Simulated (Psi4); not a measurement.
**BPH3F3 (SMILES [BH3-][P+](F)(F)F): wB97X/6-31G(d) (spherical functions)**

Aim: the energy change on altering one bond length of BPH3F3 at wB97X/6-31G* (spherical functions), from 2 runs. 

The results are computed with Psi4 1.11.

1 further run of the same task is left out (set aside as unsound or not needed).

**1. The structure to begin with**

BPH3F3 has 8 atoms, charge 0, and is taken as a singlet. As SMILES, `[BH3-][P+](F)(F)F`. Geometry: relaxed at PBE0-D4/def2-TZVP.

Bond lengths: B1–P2 1.835 Å, P2–F3 1.542 Å, P2–F4 1.542 Å, P2–F5 1.542 Å, B1–H6 1.207 Å, B1–H7 1.207 Å, B1–H8 1.207 Å. Some angles: B1–P2–F3 117.7°, B1–P2–F4 117.7°, B1–P2–F5 117.7°, F3–P2–F4 100.1°, F3–P2–F5 100.1°, F4–P2–F5 100.1°, P2–B1–H6 102.9°, P2–B1–H7 102.9°, P2–B1–H8 102.9°, H6–B1–H7 115.1°.

**2. Energy and gradient at wB97X/6-31G(d) (spherical functions)**

bf3h3p.xyz reads:

```xyz
8
BF3H3P
B     -0.079940     0.958130     0.502960
P      0.055250    -0.662160    -0.347680
F      0.301370    -1.910790     0.523410
F     -1.155920    -1.141880    -1.173150
F      1.178770    -0.833130    -1.390240
H     -1.022770     0.798330     1.239980
H     -0.266070     1.727350    -0.408780
H      0.989320     1.064150     1.053500
```

run_ase.py reads:

```python
import numpy as np
from ase.calculators.psi4 import Psi4
from ase.io import read

atoms = read('bf3h3p.xyz')
calc = Psi4(atoms=atoms, method='wb97x', basis='6-31G*', memory='2200MB', num_threads=1, charge=0, multiplicity=1, label='bf3h3p', reference='rks')
calc.psi4.set_options({'puream': True, 'e_convergence': 1e-09, 'd_convergence': 1e-08, 'scf_type': 'pk', 'dft_radial_points': 99, 'dft_spherical_points': 590})
atoms.calc = calc

forces = atoms.get_forces()
print(f'energy: {atoms.get_potential_energy():.6f} eV')
print('forces / eV A^-1')
print(np.round(forces, 5))
```

Launch:

```console
$ python run_ase.py
```

bf3h3p.dat:

```text
[...]
  Running in c1 symmetry.
[...]
  Nuclear repulsion =  269.858079594122216
[...]
  Multiplicity = 1
[...]
  Nalpha       = 25
  Nbeta        = 25
[...]
    Number of basis functions: 80
[...]
   @RKS iter   1:  -667.38027053302994   -2.60150e-01   6.61419e-03 ADIIS/DIIS
[...]
   @RKS iter  10:  -667.50588621299926   -9.09495e-12   8.96501e-09 DIIS
[...]
    Orbital Energies [Eh]
    ---------------------
    Doubly Occupied:
       1A    -77.294064     2A    -24.833706     3A    -24.833666
       4A    -24.833665     5A     -6.858691     6A     -6.789863
       7A     -5.021052     8A     -5.021052     9A     -5.013100
      10A     -1.453875    11A     -1.396745    12A     -1.396745
      13A     -0.847705    14A     -0.727722    15A     -0.717231
      16A     -0.717231    17A     -0.638282    18A     -0.638281
      19A     -0.627900    20A     -0.598467    21A     -0.598467
      22A     -0.580483    23A     -0.452147    24A     -0.441779
      25A     -0.441776
[...]
  @RKS Final Energy:  -667.50588621299926
   => Energetics <=
    Nuclear Repulsion Energy =            269.8580795941222163
    One-Electron Energy =               -1459.4907166086181860
    Two-Electron Energy =                 566.1476480905627113
    DFT Exchange-Correlation Energy =     -44.0208972890660917
    Empirical Dispersion Energy =           0.0000000000000000
    VV10 Nonlocal Energy =                  0.0000000000000000
    Total Energy =                       -667.5058862129992576
[...]
 Multipole Moments:
 ------------------------------------------------------------------------------------
     Multipole            Electronic (a.u.)      Nuclear  (a.u.)        Total (a.u.)
 ------------------------------------------------------------------------------------
 L = 1.  Multiply by 2.5417464519 to convert [e a0] to [Debye]
 Dipole X            :          0.4953833           -0.4372120            0.0581713
 Dipole Y            :         -5.9371746            5.2400376           -0.6971371
 Dipole Z            :         -3.1171386            2.7510784           -0.3660602
 Magnitude           :                                                    0.7895467
[...]
  -Total Gradient:
     Atom            X                  Y                   Z
    ------   -----------------  -----------------  -----------------
       1        0.000263889717    -0.003151261112    -0.001659594993
       2        0.001398312522    -0.016731349943    -0.008779212901
       3       -0.003257039687     0.016124671609    -0.011918783999
       4        0.016259854897     0.005803182829     0.010754594447
       5       -0.014949460912     0.001742857603     0.013646194497
       6        0.000322235206    -0.001267211872    -0.000851760667
       7        0.000152236275    -0.001477887791    -0.000473219208
       8       -0.000135808761    -0.001328094306    -0.000808200546
[...]
```

On the terminal:

```text
energy: -18163.760343 eV
forces / eV A^-1
[[-0.01357  0.16204  0.08534]
 [-0.0719   0.86036  0.45145]
 [ 0.16748 -0.82916  0.61289]
 [-0.83612 -0.29841 -0.55302]
 [ 0.76873 -0.08962 -0.70172]
 [-0.01657  0.06516  0.0438 ]
 [-0.00783  0.076    0.02433]
 [ 0.00698  0.06829  0.04156]]
```

Wall time 19 s (1 thread of Intel Xeon 6975P-C (Granite Rapids), shared host); peak memory 1.2 GiB.

**3. The distorted shape at the same level**

job.dat reads:

```
memory 2200 MB

molecule {
  0 1
  B     -0.641672     1.043611     1.024214
  P     -0.506482    -0.576679     0.173574
  F     -0.260362    -1.825309     1.044664
  F     -1.717652    -1.056399    -0.651896
  F      1.178770    -0.833130    -1.390240
  H     -1.584502     0.883811     1.761234
  H     -0.827802     1.812831     0.112474
  H      0.427588     1.149631     1.574754
  symmetry c1
}

set basis 6-31G*
set puream true
set e_convergence 1e-09
set d_convergence 1e-08
set scf_type pk
set dft_radial_points 99
set dft_spherical_points 590

result, w = gradient('wb97x', return_wfn=True)
print_variables()
```

Launch:

```console
$ psi4 -n 1 job.dat job.out
```

job.out, cut to the lines that bear on the results:

```text
[...]
  Running in c1 symmetry.
[...]
  Nuclear repulsion =  244.571821390108283
[...]
  Multiplicity = 1
[...]
  Nalpha       = 25
  Nbeta        = 25
[...]
    Number of basis functions: 80
[...]
   @RKS iter   1:  -667.16031287485964   -5.94526e-01   8.32444e-03 ADIIS/DIIS
[...]
   @RKS iter  15:  -667.37458612801083   -6.82121e-13   3.24960e-09 DIIS
[...]
  @RKS Final Energy:  -667.37458612801083
   => Energetics <=
    Nuclear Repulsion Energy =            244.5718213901082834
    One-Electron Energy =               -1409.3045662699237255
    Two-Electron Energy =                 541.2392686172377125
    DFT Exchange-Correlation Energy =     -43.8811098654329612
    Empirical Dispersion Energy =           0.0000000000000000
    VV10 Nonlocal Energy =                  0.0000000000000000
    Total Energy =                       -667.3745861280108329
[...]
 Multipole Moments:
 ------------------------------------------------------------------------------------
     Multipole            Electronic (a.u.)      Nuclear  (a.u.)        Total (a.u.)
 ------------------------------------------------------------------------------------
 L = 1.  Multiply by 2.5417464519 to convert [e a0] to [Debye]
 Dipole X            :         -0.1269388           -0.7692370           -0.8961758
 Dipole Y            :         -5.6331213            5.2905631           -0.3425582
 Dipole Z            :         -2.4447535            3.0591780            0.6144244
 Magnitude           :                                                    1.1392956
[...]
  -Total Gradient:
     Atom            X                  Y                   Z
    ------   -----------------  -----------------  -----------------
       1       -0.009724824940    -0.019359379749    -0.000431686773
       2       -0.064929454412     0.008334592430     0.059553470732
       3       -0.007011934751     0.009586379528    -0.002343300543
       4        0.004223784879     0.003655254827     0.010739029446
       5        0.074248726339    -0.009272254143    -0.067980368622
       6        0.001722701337     0.007186644148     0.001781133461
       7       -0.000179287495     0.000179493265    -0.001580204051
       8        0.001425923816    -0.000668947056     0.000292644347
[...]
```

Wall time 20 s (1 thread of Intel Xeon 6975P-C (Granite Rapids), shared host); peak memory 1.1 GiB.

**4. Results**

Level: wB97X/6-31G* (spherical functions).

| quantity | value |
| --- | --- |
| first shape: total energy | -667.50589 Eh |
| first shape: dipole moment | 2.01 D |
| first shape: HOMO energy | -12.02 eV |
| first shape: LUMO energy | 2.78 eV |
| first shape: HOMO–LUMO gap | 14.80 eV |
| first shape: largest force on an atom | 1.046 eV/Å |
| distorted shape: total energy | -667.37459 Eh |
| distorted shape: dipole moment | 2.90 D |
| distorted shape: HOMO energy | -12.02 eV |
| distorted shape: LUMO energy | -1.85 eV |
| distorted shape: HOMO–LUMO gap | 10.17 eV |
| distorted shape: largest force on an atom | 5.199 eV/Å |
| energy change with the P2–F5 bond stretched from 1.542 to 2.313 Å | 3.573 eV |

**Reading.** With the P2–F5 bond stretched from 1.542 to 2.313 Å the energy rises by 3.57 eV (345 kJ/mol). The first shape isn't relaxed at this level, so the change isn't measured from a minimum. The largest force (first shape) is 1.05 eV/Å: the shape isn't a stationary point for this species at this level.
